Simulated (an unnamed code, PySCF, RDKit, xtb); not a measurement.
# CH3BF2Se: ranking a sample of isomers, part 2 of 2

Which of a sample of isomers of CH3BF2Se is the most stable in the gas at 298.15 K, and what are its properties? The sample is small against all isomers, and the most stable one of this formula need not be in it. One structure proposed beforehand is put among the starts (marked given), to see whether the search confirms or beats it.

xtb, the unnamed code and PySCF; isolated molecules. Earlier steps stand in the parts before.

## (13) Putting it together

Energies in kcal/mol from c974a; G adds the thermal terms to the CCSD(T)/def2-SVP + MP2/def2-TZVPP - MP2/def2-SVP energy. The columns left of the relaxed level are at the tight-binding geometries.

| label | SMILES | spin | GFN2-xTB | HF/STO-3G | r2SCAN-D4/def2-SVP | PBE0-D4/def2-SVP | HF/def2-SVP | MP2/def2-SVP | CCSD(T)/def2-SVP + MP2/def2-TZVPP - MP2/def2-SVP | G | share at equilibrium | T1 |
| --- | --- | --- | --- | --- | --- | --- | --- | --- | --- | --- | --- | --- |
| c974a | C[Se]B(F)F | singlet | 0.0 | 0.0 | 0.0 | 0.0 | 0.0 | 0.0 | 0.0 | 0.0 | 100.0 % | 0.011 |
| c804b | FB(F)C[SeH] | singlet | 15.3 | 18.9 | 10.7 | 10.3 | 8.8 | 10.4 | 10.4 | 8.6 | < 0.1 % | 0.011 |

Lowest found: c974a, `C[Se]B(F)F`, a singlet of point group Cs. Bond lengths: B2–F3 1.319 Å, B2–F4 1.321 Å, C1–Se5 1.952 Å, B2–Se5 1.931 Å, C1–H6 1.097 Å, C1–H7 1.096 Å, C1–H8 1.096 Å. Angles: F3–B2–F4 118.2°, F3–B2–Se5 120.0°, F4–B2–Se5 121.8°, C1–Se5–B2 97.9°, Se5–C1–H6 106.6°, Se5–C1–H7 110.3°, Se5–C1–H8 110.3°, H6–C1–H7 109.6°, H6–C1–H8 109.6°, H7–C1–H8 110.3°.

```xyz
8

C    -0.9130   -0.1315    0.9060
B     1.1070    0.1470   -1.1939
F     1.6658    0.2635   -2.3832
F     1.8950    0.1344   -0.1332
Se   -0.8121    0.0008   -1.0386
H    -1.9764   -0.2234    1.1594
H    -0.5006    0.7715    1.3714
H    -0.3734   -1.0194    1.2562
```

## (14) Density, orbitals and dipole (PBE0/def2-TZVPD)

Input file input.yaml:

```yaml
crystal:
  periodic: [false, false, false]
  atoms:
    - symbol: C
      position_ang: [-0.912980, -0.131503, 0.906038]
    - symbol: B
      position_ang: [1.106952, 0.147039, -1.193931]
    - symbol: F
      position_ang: [1.665826, 0.263499, -2.383181]
    - symbol: F
      position_ang: [1.894969, 0.134364, -0.133240]
    - symbol: Se
      position_ang: [-0.812136, 0.000825, -1.038552]
    - symbol: H
      position_ang: [-1.976418, -0.223358, 1.159364]
    - symbol: H
      position_ang: [-0.500600, 0.771506, 1.371389]
    - symbol: H
      position_ang: [-0.373414, -1.019370, 1.256214]
basis:
  gaussian: {orbitals: def2-TZVPD}
total_charge: 0
hamiltonian: {xc: pbe0}
output: {forces: true, orbitals: {seedname: orbitals}}
```

The run is started by

```console
$ dft run input.yaml --threads 2 --pin off --max-ram 5220MiB --events-out events.jsonl --progress --plain --runs-dir runs
```

The log of the run (excerpt; [...] marks lines left out):

```text
Warning: RAYON_NUM_THREADS=2 ignored (pool sized by the plan → 2); use --threads N
Functional definition: PBE0
  name "PBE0"
[...]
1339 factors; their error is unknown
[...]
mean field -72537.52139722 eV, -2665.7047436499 hartree, gradient 1.3e-5 eV, S^2 0.000000; 0 other end points of the search recorded, 0 dependent functions left out
[...]
reference -72537.52144201 eV, -2665.7047452960 hartree; 33, 33 occupied and 205, 205 virtual orbitals, 1339 factors
[...]
Atom 3 at     1.894969     0.134364    -0.133240 Å, force     0.037925     0.004022    -0.017292 eV/Å
Atom 4 at    -0.812136     0.000825    -1.038552 Å, force    -0.015601    -0.002352     0.020670 eV/Å
Atom 5 at    -1.976418    -0.223358     1.159364 Å, force     0.278903     0.025511    -0.085842 eV/Å
Atom 6 at    -0.500600     0.771506     1.371389 Å, force    -0.116272    -0.249555    -0.155641 eV/Å
Atom 7 at    -0.373414    -1.019370     1.256214 Å, force    -0.151581     0.248800    -0.124053 eV/Å
Dipole moment:    -0.241460    -0.039567     0.348661 e Å
```

Run time: 7.8 s. Hardware: 2 threads of Arm Neoverse V2, shared host; peak memory 0.69 GiB.

## (15) Frequencies after a tight-binding relaxation (GFN2-xTB)

Input file start.xyz:

```xyz
8
c974a
C     -0.912980    -0.131503     0.906038
B      1.106952     0.147039    -1.193931
F      1.665826     0.263499    -2.383181
F      1.894969     0.134364    -0.133240
Se    -0.812136     0.000825    -1.038552
H     -1.976418    -0.223358     1.159364
H     -0.500600     0.771506     1.371389
H     -0.373414    -1.019370     1.256214
```

The run is started by

```console
$ xtb start.xyz --gfn 2 --ohess tight
```

The log of the run (excerpt; [...] marks lines left out):

```text
[...]
         ::                     SUMMARY                     ::
         :::::::::::::::::::::::::::::::::::::::::::::::::::::
         :: total energy             -17.650677044421 Eh    ::
         :: gradient norm              0.000236306384 Eh/a0 ::
         :: HOMO-LUMO gap              4.357222803961 eV    ::
         ::.................................................::
         :: SCC energy               -17.746810255982 Eh    ::
         :: -> isotropic ES            0.058582108357 Eh    ::
         :: -> anisotropic ES         -0.002837800553 Eh    ::
         :: -> anisotropic XC         -0.001539390928 Eh    ::
         :: -> dispersion             -0.004047194511 Eh    ::
         :: repulsion energy           0.096133211561 Eh    ::
         :: add. restraining           0.000000000000 Eh    ::
         :: total charge              -0.000000000000 e     ::
         :::::::::::::::::::::::::::::::::::::::::::::::::::::
[...]
          | TOTAL ENERGY              -17.650677044422 Eh   |
          | TOTAL ENTHALPY            -17.597725817899 Eh   |
          | TOTAL FREE ENERGY         -17.637513645906 Eh   |
          | GRADIENT NORM               0.000236334361 Eh/α |
[...]
```

## (16) Electronic excitations (TD-PBE0/def2-SVPD)

An in-house driver calls PySCF's response routines at TD-PBE0/def2-SVPD; it has no typed input.

The log of the run:

```text
coarse grid: 35712 points
cycle   1  E = -2665.0572146873  dE = -4.680e-01  |g| = 5.561e-01  |ddm| = 3.624e+00
cycle   2  E = -2665.0084637102  dE =  4.875e-02  |g| = 7.948e-01  |ddm| = 1.030e+00
cycle   3  E = -2665.1106173856  dE = -1.022e-01  |g| = 3.965e-02  |ddm| = 5.711e-01
cycle   4  E = -2665.1109469625  dE = -3.296e-04  |g| = 1.047e-02  |ddm| = 7.171e-02
cycle   5  E = -2665.1109725312  dE = -2.557e-05  |g| = 6.341e-03  |ddm| = 2.464e-02
cycle   6  E = -2665.1109816783  dE = -9.147e-06  |g| = 5.072e-04  |ddm| = 8.689e-03
final grid: 74816 points
cycle   7  E = -2665.1110367614  dE = -2.056e-08  |g| = 5.673e-04  |ddm| = 2.725e-03
cycle   8  E = -2665.1110367008  dE =  6.061e-08  |g| = 7.666e-04  |ddm| = 1.420e-03
cycle   9  E = -2665.1110368443  dE = -1.435e-07  |g| = 5.323e-05  |ddm| = 7.911e-04
cycle  10  E = -2665.1110368450  dE = -6.398e-10  |g| = 1.197e-05  |ddm| = 7.054e-05
converged SCF energy = -2665.1110368450

Static polarisability (au): isotropic 54.352, principal 44.526 54.278 64.253

Singlet excitations
state   eV       nm        f      main configurations
  1   5.5822    222.1   0.00064   H->L 0.95
  2   6.3112    196.5   0.13115   H->L+1 0.93
  3   6.3371    195.6   0.06632   H->L+2 0.97
  4   7.2741    170.4   0.00000   H->L+3 0.96
  5   7.5680    163.8   0.03305   H->L+4 0.99
  6   7.6755    161.5   0.00054   H->L+5 0.56, H-1->L+1 0.37
  7   7.6983    161.1   0.00379   H-1->L+1 0.53, H->L+5 0.39
  8   7.7966    159.0   0.08910   H-1->L 0.92

Triplet excitations (Tamm-Dancoff, eV): 5.0877 5.1073 6.0582
```

The roots found:

| excited state | energy (eV) | strength |
| --- | --- | --- |
| 1 | 5.582 | 0.0006 |
| 2 | 6.311 | 0.1311 |
| 3 | 6.337 | 0.0663 |
| 4 | 7.274 | 0.0000 |
| 5 | 7.568 | 0.0331 |
| 6 | 7.676 | 0.0005 |
| 7 | 7.698 | 0.0038 |
| 8 | 7.797 | 0.0891 |

## (17) NMR shieldings (GIAO PBE0/pcSseg-1)

An in-house driver calls PySCF's response routines at GIAO PBE0/pcSseg-1; it has no typed input.

The log of the run:

```text
coarse grid: 35712 points
cycle   1  E = -2665.2455975944  dE = -5.573e-01  |g| = 8.819e-01  |ddm| = 2.615e+00
cycle   2  E = -2665.1931352993  dE =  5.246e-02  |g| = 9.507e-01  |ddm| = 7.111e-01
cycle   3  E = -2665.3082674656  dE = -1.151e-01  |g| = 1.739e-01  |ddm| = 5.118e-01
cycle   4  E = -2665.3126850654  dE = -4.418e-03  |g| = 2.570e-02  |ddm| = 9.981e-02
cycle   5  E = -2665.3127419649  dE = -5.690e-05  |g| = 3.695e-03  |ddm| = 1.398e-02
cycle   6  E = -2665.3127445875  dE = -2.623e-06  |g| = 1.575e-03  |ddm| = 4.688e-03
final grid: 74816 points
cycle   7  E = -2665.3128070027  dE =  3.632e-07  |g| = 2.220e-03  |ddm| = 2.524e-03
cycle   8  E = -2665.3128060933  dE =  9.094e-07  |g| = 3.267e-03  |ddm| = 3.249e-03
cycle   9  E = -2665.3128078780  dE = -1.785e-06  |g| = 1.457e-04  |ddm| = 1.828e-03
cycle  10  E = -2665.3128078835  dE = -5.487e-09  |g| = 2.217e-05  |ddm| = 1.436e-04
cycle  11  E = -2665.3128078836  dE = -1.246e-10  |g| = 4.962e-06  |ddm| = 2.415e-05
converged SCF energy = -2665.3128078836

GIAO shielding tensors (ppm)
atom      isotropic    diamagn.    paramagn.     s11        s22        s33       span
  0 C      176.574     248.333     -71.759    165.225    174.004    190.493     25.267
  1 B       67.176     193.506    -126.330     31.799     77.268     92.461     60.662
  2 F      235.023     465.722    -230.699     69.041    291.336    344.693    275.651
  3 F      233.133     469.984    -236.851     61.587    284.030    353.783    292.196
  4 Se    1916.941    3001.112   -1084.171   1694.700   1830.764   2225.359    530.659
  5 H       29.831      28.681       1.151     23.694     26.856     38.944     15.249
  6 H       29.198      29.654      -0.456     23.052     26.752     37.789     14.737
  7 H       29.198      29.639      -0.441     23.053     26.752     37.788     14.735
```

Isotropic shieldings, averaged over atoms that the bond graph makes equivalent (absolute, not shifts; non-relativistic, which misses 10 ppm and more beside bromine and heavier atoms):

| atoms | shielding (ppm) |
| --- | --- |
| C1 | 176.6 |
| B2 | 67.2 |
| F3, F4 | 234.1 |
| Se5 | 1916.9 |
| H6, H7, H8 | 29.41 |

## (18) The cation at the same geometry (PBE0/def2-TZVPD)

Input file input.yaml:

```yaml
crystal:
  periodic: [false, false, false]
  atoms:
    - {symbol: C, position_ang: [-0.912980, -0.131503, 0.906038]}
    - {symbol: B, position_ang: [1.106952, 0.147039, -1.193931]}
    - {symbol: F, position_ang: [1.665826, 0.263499, -2.383181]}
    - {symbol: F, position_ang: [1.894969, 0.134364, -0.133240]}
    - {symbol: Se, position_ang: [-0.812136, 0.000825, -1.038552]}
    - {symbol: H, position_ang: [-1.976418, -0.223358, 1.159364]}
    - {symbol: H, position_ang: [-0.500600, 0.771506, 1.371389]}
    - {symbol: H, position_ang: [-0.373414, -1.019370, 1.256214]}
basis:
  gaussian: {orbitals: def2-TZVPD}
total_charge: 1
magnetization: {spin_polarized: true, initial_magnetization: 1}
hamiltonian: {xc: pbe0}
```

The run is started by

```console
$ dft run input.yaml --threads 2 --pin off --max-ram 5220MiB --events-out events.jsonl --progress --plain --runs-dir runs
```

The log of the run (excerpt; [...] marks lines left out):

```text
Warning: RAYON_NUM_THREADS=2 ignored (pool sized by the plan → 2); use --threads N
Functional definition: PBE0
  name "PBE0"
[...]
1339 factors; their error is unknown
[...]
mean field -72527.97822834 eV, -2665.3540386620 hartree, gradient 7.9e-6 eV, S^2 0.754240; 0 other end points of the search recorded, 0 dependent functions left out
reference -72527.97826625 eV, -2665.3540400552 hartree; 33, 32 occupied and 205, 206 virtual orbitals, 1339 factors
Total energy: -72527.97826625 eV, -2665.3540400552 hartree
```

Run time: 12 s. Hardware: 2 threads of Arm Neoverse V2, shared host; peak memory 0.85 GiB.

Difference from the parent: 9.54 eV.

## (19) The anion at the same geometry (PBE0/def2-TZVPD)

Changes to input.yaml since step 18:

```diff
@@ -1 +1,4 @@
+basis:
+  gaussian:
+    orbitals: def2-TZVPD
 crystal:
@@ -11,6 +14,9 @@
     - {symbol: H, position_ang: [-0.373414, -1.019370, 1.256214]}
-basis:
-  gaussian: {orbitals: def2-TZVPD}
-total_charge: 1
-magnetization: {spin_polarized: true, initial_magnetization: 1}
-hamiltonian: {xc: pbe0}
+scf:
+  lower_state_search: "off"
+hamiltonian:
+  xc: {name: PBE0}
+magnetization:
+  spin_polarized: true
+  initial_magnetization: 1
+total_charge: -1
```

The run is started by

```console
$ dft run input.yaml --threads 2 --pin off --max-ram 5220MiB --events-out events.jsonl --progress --plain --runs-dir runs
```

The log of the run (excerpt; [...] marks lines left out):

```text
Warning: RAYON_NUM_THREADS=2 ignored (pool sized by the plan → 2); use --threads N
Functional definition: PBE0
  name "PBE0"
[...]
1339 factors; their error is unknown
[...]
a density is far from that of the atoms, so the factors are made again for it
1640 factors; integrals over basis functions are off by at most 9.5e-4 eV
[...]
mean field -72536.94635774 eV, -2665.6836113389 hartree, gradient 7.0e-6 eV, S^2 0.750203; 0 other end points of the search recorded, 0 dependent functions left out
reference -72536.94638984 eV, -2665.6836125184 hartree; 34, 33 occupied and 204, 205 virtual orbitals, 1640 factors
Total energy: -72536.94638984 eV, -2665.6836125184 hartree
Checks for a lower state left out: stability, starts, cluster_reference, orbital_swaps, neighbouring_geometries, increment
```

Wall time 14 s (2 threads of Arm Neoverse V2, shared host); peak memory 0.77 GiB.

Parent less the species with the added electron: -0.58 eV. The extra electron isn't bound at this geometry, so the number measures the basis, not the molecule.

## (20) The triplet at the same geometry (PBE0/def2-TZVPD)

Changes to input.yaml since step 19:

```diff
@@ -1,4 +1 @@
-basis:
-  gaussian:
-    orbitals: def2-TZVPD
 crystal:
@@ -14,9 +11,5 @@
     - {symbol: H, position_ang: [-0.373414, -1.019370, 1.256214]}
-scf:
-  lower_state_search: "off"
-hamiltonian:
-  xc: {name: PBE0}
-magnetization:
-  spin_polarized: true
-  initial_magnetization: 1
-total_charge: -1
+basis:
+  gaussian: {orbitals: def2-TZVPD}
+magnetization: {spin_polarized: true, initial_magnetization: 2}
+hamiltonian: {xc: {name: PBE0}}
```

The run is started by

```console
$ dft run input.yaml --threads 2 --pin off --max-ram 5220MiB --events-out events.jsonl --progress --plain --runs-dir runs
```

The log of the run (excerpt; [...] marks lines left out):

```text
Warning: RAYON_NUM_THREADS=2 ignored (pool sized by the plan → 2); use --threads N
Functional definition: PBE0
  name "PBE0"
[...]
1339 factors; their error is unknown
[...]
mean field -72532.43071370 eV, -2665.5176644811 hartree, gradient 5.0e-6 eV, S^2 2.005600; 5 other end points of the search recorded, 0 dependent functions left out
reference -72532.43077099 eV, -2665.5176665867 hartree; 34, 32 occupied and 204, 206 virtual orbitals, 1339 factors
Total energy: -72532.43077099 eV, -2665.5176665867 hartree
```

Wall time 80 s (2 threads of Arm Neoverse V2, shared host); peak memory 1.3 GiB.

It lies 5.09 eV above the singlet.

## (21) Outcome

What follows sums up all 2 parts.

```
                                                   quantity                                                                    value
                                     lowest structure found                                                  C[Se]B(F)F, singlet, Cs
                                              next finalist                           FB(F)C[SeH], singlet, 8.6 kcal/mol higher in G
                  share at equilibrium, among the finalists                                                                  100.0 %
                                                     funnel  28 starts, 21 minima at GFN2-xTB, 6 screening runs, 3 relaxed, 2 ranked
harmonic wavenumbers, lowest and highest (PBE0-D4/def2-SVP)                                                         72 and 3220 cm⁻¹
                        rotational constants, same geometry                                            0.1763, 0.07705, 0.05418 cm⁻¹
                            dipole moment (PBE0/def2-TZVPD)                                                                   2.05 D
                              HOMO energy (PBE0/def2-TZVPD)                                                                 -7.31 eV
                              LUMO energy (PBE0/def2-TZVPD)                                                                 -0.40 eV
                            HOMO–LUMO gap (PBE0/def2-TZVPD)                                                                  6.91 eV
                      lowest excitation (TD-PBE0/def2-SVPD)                                                      5.58 eV (f = 0.001)
               strongest of the states computed, same level                                                      6.31 eV (f = 0.131)
        lowest triplet excitation, same level, Tamm-Dancoff                                                                  5.09 eV
                                 vertical ionisation energy                                                                  9.54 eV
                                 vertical electron affinity                       -0.58 eV (unbound: the value depends on the basis)
                              vertical triplet less singlet                                                                 +5.09 eV
```

`C[Se]B(F)F` comes out lowest. Among the finalists first place is clear (8.6 kcal/mol); structures outside the list aren't covered. GFN2-xTB, HF/STO-3G, r2SCAN-D4/def2-SVP, PBE0-D4/def2-SVP, HF/def2-SVP and MP2/def2-SVP already put its bonding pattern lowest among the structures in one piece. The structure proposed beforehand is the winner. The search is not exhaustive (a finite list of starts, one conformer a finalist), so a lower isomer can't be ruled out. Only 11 drawn patterns were tried, so whole families of isomers are missing, and the result ranks this sample alone.
